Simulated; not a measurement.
# InSbO2: a trial structure relaxed, part 2 of 4

Where does this trial cell of InSbO2 go when cell and atoms are let free, and does the end survive a random kick?

DFT PBE, scalar-relativistic, plane waves, PAW. Earlier steps stand in the parts before.

## 5. Kicked and relaxed without symmetry

Atoms are moved at random (σ = 0.1 Å a coordinate) and the cell is strained at random (σ = 1.5 % a component).

input.yaml reads:

```yaml
crystal:
  lattice:
    - [-3.2835927532, 0.0301085196, -0.0737104242]
    - [-0.0521494857, 5.7016765381, -0.0047763399]
    - [1.5004274868, -0.9597196882, -6.7884319739]
  atoms:
    - { symbol: In, position: [0.263673911, 0.731341393, 0.5012396956] }
    - { symbol: In, position: [0.7480718549, 0.2573100956, 0.5094471794] }
    - { symbol: Sb, position: [0.0363070968, 0.0164504648, 0.0269732479] }
    - { symbol: Sb, position: [0.4393756709, 0.5083668691, -0.0076247729] }
    - { symbol: O, position: [0.8598544779, 0.928985097, 0.6522131431] }
    - { symbol: O, position: [0.2866804352, 0.4379431962, 0.6565709873] }
    - { symbol: O, position: [0.7044641236, 0.5587966061, 0.340008293] }
    - { symbol: O, position: [0.1615724296, 0.0608062782, 0.3211722267] }
basis:
  ecutwfc: 420
kpoints:
  mp_grid: { grid: [6, 4, 6] }
hamiltonian:
  xc: pbe
scf:
  occupations: { method: gaussian, width: 0.2 }
  lower_state_search: "off"
output:
  forces: true
  stress: true
  eigenvalues: true
relax:
  adjacent_minimum: "off"
  f_tol: 0.025
  max_steps: 60
  cell: { stress_tol: 0.25 }
```

Started as:

```console
> dft run input.yaml --threads 1 --pin off --max-ram 3072MiB --backend cpu --events-out ev --progress --plain --runs-dir out
```

Output:

```text
Warning: RAYON_NUM_THREADS=1 ignored (pool sized by the plan → 1); use --threads N
Engine: dft, x86_64-unknown-linux-gnu
Pseudopotentials: kind: paw
Pseudopotential: In, paw, valence charge 13, recommended cutoff 420 eV (normal), In.paw
Pseudopotential: Sb, paw, valence charge 15, recommended cutoff 420 eV (normal), Sb.paw
Pseudopotential: O, paw, valence charge 6, recommended cutoff 420 eV (normal), O.paw
Functional definition: PBE
  parameter kappa = 0.804
  parameter beta = 0.06672455060314922
  exchange = pbe_x(kappa = kappa, mu = beta*pi^2/3)
  correlation = pbe_c(beta = beta)
Crystal: 8 atoms, lattice volume = 127.724 Å³
Basis set: ecut = 420 eV, 2501 PW (Γ), exchange–correlation on 48×80×96 points (8 copies of the dense FFT grid, shifted against one another)
Bands: 48, of which v1, the nominal top of the filled ones, is band 40 counted from 1 (39 counted from 0)
Symmetry: 1 space group operations
Space group: P1 (ITA 1), of the structure as read, at distance tolerance 5.0e-5 Å
k-points: 76 of 144 (time reversal used)
Non-local potential: In, projectors of the file, l = 0: 2, l = 1: 2, l = 2: 2, l = 3: 2
Non-local potential: Sb, projectors of the file, l = 0: 2, l = 1: 2, l = 2: 2, l = 3: 2
Non-local potential: O, projectors of the file, l = 0: 2, l = 1: 2, l = 2: 1
PAW form: soft (Blöchl's): semilocal exchange-correlation on the pseudo side does not see the compensation charge
PAW one-centre angular grid: In, 590 points (default); XC on 64 Gauss nodes
PAW one-centre angular grid: Sb, 590 points (default); XC on 64 Gauss nodes
PAW one-centre angular grid: O, 110 points (default); XC on 64 Gauss nodes
Initial density: superposition of atomic densities (neutral atoms: chi_scale 0, normalization atom), corrected by the library's trained network
Initial wavefunctions: pseudopotential atomic-orbital guess
Functional: x = pbe(κ = 0.804, μ = 0.2195149727645171), c = pbe(β = 0.06672455060314922)
SCF iter   1: F=—  HF=-26433.060713 eV  |F-HF|=—  |Δ(HF+E_count)|=         —  Δρ=4.25e-3  dr2=4.78e-2  ethr=1.77e-3  ⟨swp⟩=7.8  Hψ=15716  notcnv=0
preconditioner: auto → Kerker (q_TF=auto, 2.524 Å⁻¹)  [metal: Δε(μ)=0.006 eV  Ē_g=13.600 eV  σ=0.200 eV  W_gap=0.02  n_scr=38 (ndim 8)  ℏωp=25.5 eV  f_vac=0.008  D(μ)=2.48/eV (n_scr^D=10)]
SCF iter   2: F=—  HF=-26433.053255 eV  |F-HF|=—  |Δ(HF+E_count)|=   7.46e-3  Δρ=1.93e-3  dr2=1.31e-2  ethr=5.97e-5  ⟨swp⟩=2.4  Hψ=7282  notcnv=0
SCF iter   3: F=—  HF=-26433.051752 eV  |F-HF|=—  |Δ(HF+E_count)|=   1.50e-3  Δρ=9.78e-4  dr2=6.36e-3  ethr=1.64e-5  ⟨swp⟩=1.0  Hψ=3495  notcnv=0
SCF iter   4: F=—  HF=-26433.050346 eV  |F-HF|=—  |Δ(HF+E_count)|=   1.41e-3  Δρ=4.47e-4  dr2=4.97e-4  ethr=7.95e-6  ⟨swp⟩=2.0  Hψ=4338  notcnv=0
SCF iter   5: F=—  HF=-26433.050308 eV  |F-HF|=—  |Δ(HF+E_count)|=   3.75e-5  Δρ=3.65e-4  dr2=2.04e-4  ethr=6.21e-7  ⟨swp⟩=2.0  Hψ=5598  notcnv=0
SCF iter   6: F=—  HF=-26433.050280 eV  |F-HF|=—  |Δ(HF+E_count)|=   2.79e-5  Δρ=9.50e-5  dr2=1.57e-5  ethr=2.55e-7  ⟨swp⟩=2.0  Hψ=5572  notcnv=0
SCF iter   7: F=—  HF=-26433.050395 eV  |F-HF|=—  |Δ(HF+E_count)|=   1.15e-4  Δρ=5.12e-5  dr2=2.95e-6  ethr=1.97e-8  ⟨swp⟩=2.4  Hψ=6040  notcnv=0
SCF iter   8: F=—  HF=-26433.050396 eV  |F-HF|=—  |Δ(HF+E_count)|=   1.35e-7  Δρ=2.54e-5  dr2=7.39e-7  ethr=3.68e-9  ⟨swp⟩=2.0  Hψ=5706  notcnv=0
SCF iter   9: F=-26433.050396 eV  HF=-26433.050396 eV  |F-HF|=1.33e-8  |Δ(HF+E_count)|=   1.48e-8  Δρ=6.85e-6  dr2=8.02e-8  ethr=1.25e-10  ⟨swp⟩=8.9  Hψ=17701  notcnv=0
SCF 1 converged in 9 iterations: F = -26433.050396 eV  dr2 = 8.02e-8
relax step   1: F+E_penalty+E_count = -26433.05039552 eV  Δ(F+E_penalty+E_count) = +0.000e0 eV  max|allowed force component| = 1.931e0 eV/Å  Δτ_max = 0.0000 Å  P = +7.573 GPa  Ω = 127.724 Å³  (9 SCF iters, dr2 threshold 1.00e-7 eV, accepted)
Crystal: 8 atoms, lattice volume = 135.998 Å³
Basis set: ecut = 420 eV, 2675 PW (Γ), exchange–correlation on 48×80×96 points (8 copies of the dense FFT grid, shifted against one another)
Initial density: handed on by an earlier stage of this run
Initial wavefunctions: those handed on with the density
iter 1 solved again at ethr=2.76e-4 eV; its pass at ethr=3.10e-3 eV (dr2=2.20e-1 eV) is discarded
SCF iter   1: F=—  HF=-26433.599836 eV  |F-HF|=—  |Δ(HF+E_count)|=         —  Δρ=1.67e-2  dr2=2.20e-1  ethr=2.76e-4  ⟨swp⟩=1.0  Hψ=19851  notcnv=0
preconditioner: auto → LDOS  [metal: Δε(μ)=0.042 eV  Ē_g=13.244 eV  σ=0.200 eV  W_gap=0.12  n_scr=38 (ndim 8)  ℏωp=24.7 eV  f_vac=0.019  D(μ)=1.40/eV (n_scr^D=6)  β→1.0]
SCF iter   2: F=—  HF=-26433.606534 eV  |F-HF|=—  |Δ(HF+E_count)|=   6.70e-3  Δρ=1.12e-2  dr2=1.82e-1  ethr=2.76e-4  ⟨swp⟩=2.2  Hψ=6543  notcnv=0
SCF iter   3: F=—  HF=-26433.544480 eV  |F-HF|=—  |Δ(HF+E_count)|=   6.21e-2  Δρ=1.96e-3  dr2=4.89e-3  ethr=2.28e-4  ⟨swp⟩=2.0  Hψ=6304  notcnv=0
SCF iter   4: F=—  HF=-26433.543792 eV  |F-HF|=—  |Δ(HF+E_count)|=   6.88e-4  Δρ=6.56e-4  dr2=5.45e-4  ethr=6.11e-6  ⟨swp⟩=2.0  Hψ=5912  notcnv=0
SCF iter   5: F=—  HF=-26433.543777 eV  |F-HF|=—  |Δ(HF+E_count)|=   1.47e-5  Δρ=1.42e-4  dr2=2.29e-5  ethr=6.82e-7  ⟨swp⟩=2.0  Hψ=5574  notcnv=0
SCF iter   6: F=—  HF=-26433.543793 eV  |F-HF|=—  |Δ(HF+E_count)|=   1.53e-5  Δρ=6.31e-5  dr2=5.85e-6  ethr=2.86e-8  ⟨swp⟩=2.0  Hψ=4867  notcnv=0
SCF iter   7: F=-26433.543793 eV  HF=-26433.543793 eV  |F-HF|=6.23e-8  |Δ(HF+E_count)|=   8.98e-8  Δρ=1.69e-5  dr2=3.16e-7  ethr=1.00e-9  ⟨swp⟩=5.8  Hψ=17242  notcnv=0
SCF 2 converged in 7 iterations: F = -26433.543793 eV  dr2 = 3.16e-7
relax step   2: F+E_penalty+E_count = -26433.54379260 eV  Δ(F+E_penalty+E_count) = -4.934e-1 eV  max|allowed force component| = 7.663e-1 eV/Å  Δτ_max = 0.1949 Å  P = -1.288 GPa  Ω = 135.998 Å³  energy of the carried Pulay correction = -2.234e-2 eV  (7 SCF iters, dr2 threshold 8.00e-7 eV, accepted)
Crystal: 8 atoms, lattice volume = 133.358 Å³
Basis set: ecut = 420 eV, 2635 PW (Γ), exchange–correlation on 48×80×96 points (8 copies of the dense FFT grid, shifted against one another)
iter 1 solved again at ethr=1.88e-5 eV; its pass at ethr=3.10e-3 eV (dr2=1.50e-2 eV) is discarded
SCF iter   1: F=—  HF=-26433.650032 eV  |F-HF|=—  |Δ(HF+E_count)|=         —  Δρ=4.75e-3  dr2=1.53e-2  ethr=1.88e-5  ⟨swp⟩=1.7  Hψ=18144  notcnv=0
preconditioner: auto → LDOS  [metal: Δε(μ)=0.010 eV  Ē_g=13.404 eV  σ=0.200 eV  W_gap=0.03  n_scr=38 (ndim 8)  ℏωp=24.9 eV  f_vac=0.010  D(μ)=1.39/eV (n_scr^D=6)  β→1.0]
SCF iter   2: F=—  HF=-26433.650876 eV  |F-HF|=—  |Δ(HF+E_count)|=   8.44e-4  Δρ=2.12e-3  dr2=6.68e-3  ethr=1.88e-5  ⟨swp⟩=2.0  Hψ=6696  notcnv=0
SCF iter   3: F=—  HF=-26433.648755 eV  |F-HF|=—  |Δ(HF+E_count)|=   2.12e-3  Δρ=7.48e-4  dr2=8.75e-4  ethr=8.35e-6  ⟨swp⟩=2.0  Hψ=6696  notcnv=0
SCF iter   4: F=—  HF=-26433.648529 eV  |F-HF|=—  |Δ(HF+E_count)|=   2.26e-4  Δρ=1.70e-4  dr2=3.56e-5  ethr=1.09e-6  ⟨swp⟩=2.0  Hψ=6696  notcnv=0
SCF iter   5: F=—  HF=-26433.648486 eV  |F-HF|=—  |Δ(HF+E_count)|=   4.34e-5  Δρ=4.81e-5  dr2=2.78e-6  ethr=4.45e-8  ⟨swp⟩=2.0  Hψ=6582  notcnv=0
SCF iter   6: F=-26433.648486 eV  HF=-26433.648486 eV  |F-HF|=2.25e-8  |Δ(HF+E_count)|=   5.20e-7  Δρ=1.09e-5  dr2=1.61e-7  ethr=1.00e-9  ⟨swp⟩=7.7  Hψ=16183  notcnv=0
SCF 3 converged in 6 iterations: F = -26433.648486 eV  dr2 = 1.61e-7
relax step   3: F+E_penalty+E_count = -26433.64848620 eV  Δ(F+E_penalty+E_count) = -1.047e-1 eV  max|allowed force component| = 5.149e-1 eV/Å  Δτ_max = 0.0729 Å  P = -0.079 GPa  Ω = 133.358 Å³  energy of the carried Pulay correction = -1.537e-2 eV  (6 SCF iters, dr2 threshold 8.00e-7 eV, accepted)
[... 13 lines left out ...]
relax step   4: F+E_penalty+E_count = -26433.71643067 eV  Δ(F+E_penalty+E_count) = -6.794e-2 eV  max|allowed force component| = 2.259e-2 eV/Å  Δτ_max = 0.0982 Å  P = +0.059 GPa  Ω = 132.367 Å³  energy of the carried Pulay correction = -1.271e-2 eV  (8 SCF iters, dr2 threshold 8.00e-7 eV, accepted)
[... 10 lines left out ...]
relax step   5: F+E_penalty+E_count = -26433.73626382 eV  Δ(F+E_penalty+E_count) = -1.983e-2 eV  max|allowed force component| = 2.228e-2 eV/Å  Δτ_max = 0.0000 Å  P = +0.267 GPa  Ω = 132.367 Å³  stress off target by 4.79e-1 GPa  SCF on the basis re-selected at this cell (its energy is not comparable with the rows above)  (6 SCF iters)
[... 10 lines left out ...]
relax step   6: F+E_penalty+E_count = -26433.73653968 eV  Δ(F+E_penalty+E_count) = -2.759e-4 eV  max|allowed force component| = 2.111e-3 eV/Å  Δτ_max = 0.0095 Å  P = +0.017 GPa  Ω = 132.677 Å³  energy of the carried Pulay correction = -8.392e-4 eV  (5 SCF iters, dr2 threshold 5.73e-7 eV, accepted)
iter 1 solved again at ethr=1.79e-7 eV; its pass at ethr=3.10e-3 eV (dr2=1.44e-4 eV) is discarded
SCF iter   1: F=—  HF=-26433.737436 eV  |F-HF|=—  |Δ(HF+E_count)|=         —  Δρ=4.35e-5  dr2=1.69e-7  ethr=1.79e-7  ⟨swp⟩=3.1  Hψ=23676  notcnv=0
preconditioner: auto → LDOS  [metal: Δε(μ)=0.086 eV  Ē_g=13.392 eV  σ=0.200 eV  W_gap=0.23  n_scr=40 (ndim 8)  ℏωp=25.0 eV  f_vac=0.010  D(μ)=1.39/eV (n_scr^D=6)  β→1.0]
SCF iter   2: F=—  HF=-26433.737391 eV  |F-HF|=—  |Δ(HF+E_count)|=   4.54e-5  Δρ=7.67e-6  dr2=5.62e-8  ethr=2.11e-10  ⟨swp⟩=2.9  Hψ=7023  notcnv=0
SCF iter   3: F=—  HF=-26433.737391 eV  |F-HF|=—  |Δ(HF+E_count)|=   1.04e-8  Δρ=4.98e-6  dr2=2.75e-8  ethr=7.03e-11  ⟨swp⟩=2.0  Hψ=5936  notcnv=0
SCF iter   4: F=—  HF=-26433.737391 eV  |F-HF|=—  |Δ(HF+E_count)|=   2.08e-9  Δρ=1.91e-6  dr2=3.80e-9  ethr=3.43e-11  ⟨swp⟩=2.0  Hψ=4355  notcnv=0
SCF iter   5: F=-26433.737391 eV  HF=-26433.737391 eV  |F-HF|=1.53e-10  |Δ(HF+E_count)|=  5.82e-11  Δρ=5.03e-7  dr2=2.81e-10  ethr=2.50e-12  ⟨swp⟩=5.9  Hψ=13688  notcnv=0
SCF 7 converged in 5 iterations: F = -26433.737391 eV  dr2 = 2.81e-10
relax step   7: F+E_penalty+E_count = -26433.73739078 eV  Δ(F+E_penalty+E_count) = -8.511e-4 eV  max|allowed force component| = 2.174e-3 eV/Å  Δτ_max = 0.0000 Å  P = +0.019 GPa  Ω = 132.677 Å³  stress off target by 5.94e-2 GPa  SCF on the basis re-selected at this cell (its energy is not comparable with the rows above)  (5 SCF iters)
basis re-selected at this cell: Δ(F+E_penalty+E_count) = -8.511e-4 eV, ΔP = +0.003 GPa vs the last step (what re-selecting the basis moved, of the pressure what is left beyond the Pulay correction that the steps carried, after the strain that the cell walked since its last selection, with what the two solves' SCF thresholds leave and, on support functions, any second-order correction that the steps lacked; it is no measure of the basis error at this ecutwfc). This SCF's stress stands 5.94e-2 GPa from its target on what of the cell is left free (relax.cell.stress_tol is 2.50e-1 GPa) and its largest allowed force component is 2.17e-3 eV/Å (relax.f_tol is 2.50e-2 eV/Å): within both
SCF converged after 5 iterations
Free energy (F): -26433.737391 eV
Harris-Foulkes:  -26433.737391 eV  (|F-HF|=1.53e-10)
Internal energy: -26433.709597 eV  (E = F + TS)
E sigma→0 (E₀):  -26433.723494 eV
Entropy (-TS):   -0.027794 eV (-3.474 meV/atom)
Fermi energy:    10.509981 eV
--- Per-component energies (eV) ---
  E_band       = -346.754137
  E_kinetic    = 1598.371323
  E_local      = -6547.666154  (includes V_loc(G=0)·N_el)
  E_nonlocal   = 1656.333769
  E_hartree    = 2728.725830
  E_xc         = -998.925252
  E_vxc        = -763.405776  (∫ρ·V_xc dr)
  E_paw        = -18099.445320  (= ΣΔE_a)
  E_vpaw       = -1747.848340  (= ΣTr[D̂ρ^β])
  E_aug_tail   = 0.009536  (compensation charges beyond the density's cutoff)
  E_ewald      = -6771.113329
  E_smearing   = -0.027794  (= −TS)
  E_closure    = 0.000000  (closes the sum)
  Σ components = -26433.737391   (vs F -26433.737391, Δ=0.00e0)
--- Forces (eV/Å), atoms counted from 1 ---
  atom   1  In    -0.00118629     0.00067258     0.00049080
  atom   2  In    -0.00034039     0.00084138     0.00154937
  atom   3  Sb     0.00073916    -0.00106756     0.00080853
  atom   4  Sb     0.00040784     0.00036202    -0.00080397
  atom   5  O      0.00027143     0.00067793    -0.00012001
  atom   6  O     -0.00029468    -0.00199587     0.00034236
  atom   7  O      0.00023424    -0.00122732    -0.00009586
  atom   8  O      0.00016842     0.00173711    -0.00217454
  max |Σ_I F_I| component: 3.31e-6 eV/Å
--- Stress (GPa, compression-positive) ---
       -0.004935       0.001304      -0.019645
        0.001304       0.058823      -0.004745
       -0.019645      -0.004745       0.004031
  P = ⅓ Tr σ = 0.0193 GPa (0.193 kbar)
--- Band table (eV; the first three rows and the last of 76) ---
  k-point 0: bands = ["-19.0460", "-19.0303", "-18.9902", "-18.9878", "-18.9815", "-18.9625", "-18.9366", "-18.9233", "-18.9175", "-18.8609", "-9.1876", "-8.7044", "-8.3816", "-8.2074", "-4.3423", "-4.2866", "-4.2802", "-4.2607", "-4.1617", "-4.0052", "-4.0007", "-3.9841", "-3.8645", "-3.3056", "-0.7920", "1.5838", "3.1106", "4.7939", "4.9551", "5.1262", "5.8099", "6.0851", "6.6970", "6.9437", "7.0494", "7.1495", "7.5440", "7.5966", "7.6336", "11.4298", "11.8239", "13.1702", "13.3152", "14.9828", "15.1767", "15.2659", "15.4123", "15.6037"]
  k-point 1: bands = ["-19.0459", "-19.0303", "-18.9902", "-18.9878", "-18.9815", "-18.9625", "-18.9366", "-18.9233", "-18.9175", "-18.8608", "-9.1838", "-8.7031", "-8.3825", "-8.2167", "-4.3420", "-4.2867", "-4.2808", "-4.2542", "-4.1616", "-4.0052", "-4.0007", "-3.9839", "-3.8645", "-3.3122", "-0.7568", "1.6395", "3.1924", "4.2362", "4.4946", "5.8579", "5.9836", "6.0681", "6.4365", "6.9588", "7.0625", "7.5284", "7.6187", "7.6262", "7.6424", "10.5824", "12.5774", "13.1435", "13.2460", "14.6599", "14.8738", "15.1768", "15.6064", "15.8035"]
  k-point 2: bands = ["-19.0458", "-19.0303", "-18.9902", "-18.9878", "-18.9815", "-18.9625", "-18.9366", "-18.9233", "-18.9175", "-18.8608", "-9.1760", "-8.7005", "-8.3841", "-8.2352", "-4.3416", "-4.2868", "-4.2820", "-4.2411", "-4.1614", "-4.0053", "-4.0006", "-3.9838", "-3.8645", "-3.3252", "-0.6823", "1.7615", "3.4016", "3.6785", "4.0757", "5.3330", "6.0353", "6.8344", "6.9163", "7.0324", "7.0915", "7.4953", "7.5869", "7.6836", "8.0959", "9.5610", "13.0901", "13.1587", "13.3436", "14.0417", "14.5814", "15.1816", "15.6117", "16.0275"]
  k-point 75: bands = ["-19.0116", "-19.0115", "-19.0091", "-19.0091", "-18.9721", "-18.9720", "-18.9275", "-18.9275", "-18.8569", "-18.8569", "-8.7098", "-8.7027", "-8.3358", "-8.3302", "-4.2723", "-4.2707", "-4.1734", "-4.1728", "-3.9824", "-3.9816", "-3.8436", "-3.8431", "-3.2986", "-3.2732", "1.8100", "2.0799", "3.2412", "3.6788", "3.8982", "4.8280", "5.1268", "5.8262", "5.8454", "5.8945", "6.6892", "7.0881", "7.2788", "7.4712", "7.6029", "8.2842", "12.4706", "12.5945", "13.2292", "13.3689", "13.6364", "15.2053", "15.3289", "16.2183"]
--- Relaxed structure (5 steps of the walk, 5 accepted, 2 SCFs on fresh bases) ---
  F+E_penalty+E_count = -26433.73739078 eV   max|allowed force component| = 2.174e-3 eV/Å   (the final SCF, on the basis selected at the relaxed cell)
  cell:  # Å, volume = 132.6769 Å³
    - [-3.2970233003552845, 0.0005651416783447655, -0.0017944895240915026]
    - [0.0009481002852362304, 5.906090221757199, -0.006219440794415007]
    - [1.6469682101656953, -0.9771151148633298, -6.811619695330576]
  atoms:
    - { symbol: In, position: [0.24993417074854535, 0.749976461419935, 0.5000038517298218] }
    - { symbol: In, position: [0.7499719097951929, 0.24997339876482494, 0.5000290737270998] }
    - { symbol: Sb, position: [0.00016682173139984547, 5.9376650393057345e-5, 5.0258126189315804e-5] }
    - { symbol: Sb, position: [0.5000842347723071, 0.5000293104818111, 1.2204663073511713e-5] }
    - { symbol: O, position: [0.8314957552903639, 0.9448082617904288, 0.6634076182309628] }
    - { symbol: O, position: [0.3314791243460465, 0.44484365889103905, 0.6634284453560945] }
    - { symbol: O, position: [0.6684305939128707, 0.5551716547345792, 0.33655352674109] }
    - { symbol: O, position: [0.16843738930327326, 0.05513787726698854, 0.3365150215256682] }
```

Run time: 2.2 min. Hardware: 1 thread of AMD EPYC 9R45 (Zen 5), shared host; peak memory 0.68 GiB.

The steps of the relaxation:

| step | E - E(step 1) (eV/cell) | largest force component (eV/Å) | pressure (GPa) | volume (Å³) |
| --- | --- | --- | --- | --- |
| 1 | 0.0000 | 1.9313 | 7.57 | 127.72 |
| 2 | -0.4934 | 0.7663 | -1.29 | 136.00 |
| 3 | -0.5981 | 0.5149 | -0.08 | 133.36 |
| 4 | -0.6660 | 0.0226 | 0.06 | 132.37 |
| 5 | -0.6859 | 0.0223 | 0.27 | 132.37 |
| 6 | -0.6861 | 0.0021 | 0.02 | 132.68 |
| 7 | -0.6870 | 0.0022 | 0.02 | 132.68 |

Step 1 is the start. Steps 5, 7 each repeat the geometry before them on a plane-wave basis chosen anew, so the energy can jump there without any move.

|  | before | after | change |
| --- | --- | --- | --- |
| a (Å) | 3.285 | 3.297 | +0.4 % |
| b (Å) | 5.702 | 5.906 | +3.6 % |
| c (Å) | 7.018 | 7.076 | +0.8 % |
| α (°) | 97.93 | 97.88 | 0.0 % |
| β (°) | 101.14 | 103.43 | +2.3 % |
| γ (°) | 88.95 | 90.00 | +1.2 % |
| volume (Å³/atom) | 15.97 | 16.58 | +3.9 % |
| shortest distance (Å) | 2.007 | 2.223 | +10.8 % |
| space group (0.01 Å) | P1 | C2/m | changed |

Against the unmoved cell on the same mesh the energy changed by -2.2 meV/atom and the volume by +0.2 %. At a tolerance of 0.1 Å, which suits this loose relaxation, its space group is C2/m. The end is relaxed again on a finer mesh, to see whether the gain is real. In a metal a coarse mesh leaves noise of tens of meV/atom between unlike cells.

## 6. The kicked end on a coarse mesh

The end of the kicked run is made exact in the group found at a tolerance of 0.05 Å and reduced to its primitive cell.

input.yaml reads:

```yaml
crystal:
  lattice:
    - [2.9530467863, -1.6485119186, 0.0]
    - [2.9530467863, 1.6485119186, 0.0]
    - [-1.9833885031, 0.0, 6.8135419625]
  atoms:
    - { symbol: In, position: [0.5, 0.5, 0.0] }
    - { symbol: Sb, position: [0.0, 0.0, 0.5] }
    - { symbol: O, position: [0.1131502457, 0.1131502457, 0.8365984309] }
    - { symbol: O, position: [0.8868497543, 0.8868497543, 0.1634015691] }
basis:
  ecutwfc: 420
kpoints:
  mp_grid: { grid: [6, 6, 4] }
hamiltonian:
  xc: pbe
scf:
  occupations: { method: gaussian, width: 0.1 }
  lower_state_search: "off"
output:
  forces: true
  stress: true
  eigenvalues: true
```

Started as:

```console
> dft run input.yaml --threads 1 --pin off --max-ram 3072MiB --backend cpu --events-out ev --progress --plain --runs-dir out
```

Output (excerpt; [...] marks lines left out):

```text
[...]
SCF converged after 8 iterations
Free energy (F): -13216.766425 eV
[...]
E sigma→0 (E₀):  -13216.760496 eV
Entropy (-TS):   -0.011858 eV (-2.964 meV/atom)
Fermi energy:    10.478901 eV
[...]
--- Forces (eV/Å), atoms counted from 1 ---
  atom   1  In     0.00000000     0.00000000     0.00000000
  atom   2  Sb     0.00000000     0.00000000     0.00000000
  atom   3  O     -0.00119419     0.00000000    -0.05989962
  atom   4  O      0.00119419     0.00000000     0.05989962
[...]
--- Stress (GPa, compression-positive) ---
        1.312284       0.000000       0.049215
        0.000000       0.156496       0.000000
        0.049215       0.000000      -0.009257
  P = ⅓ Tr σ = 0.4865 GPa (4.865 kbar)
--- Band table (eV; the first three rows and the last of 47) ---
[... band rows left out ...]
[...]
```

Run time: 1.6 s. Hardware: 1 thread of AMD EPYC 9R45 (Zen 5), shared host; peak memory 0.44 GiB.

From the probe: pressure 0.5 GPa, largest force 0.06 eV/Å, gap on this mesh none (metal). The relaxation goes to the converged mesh at once.

(Continued in part 3 of 4.)
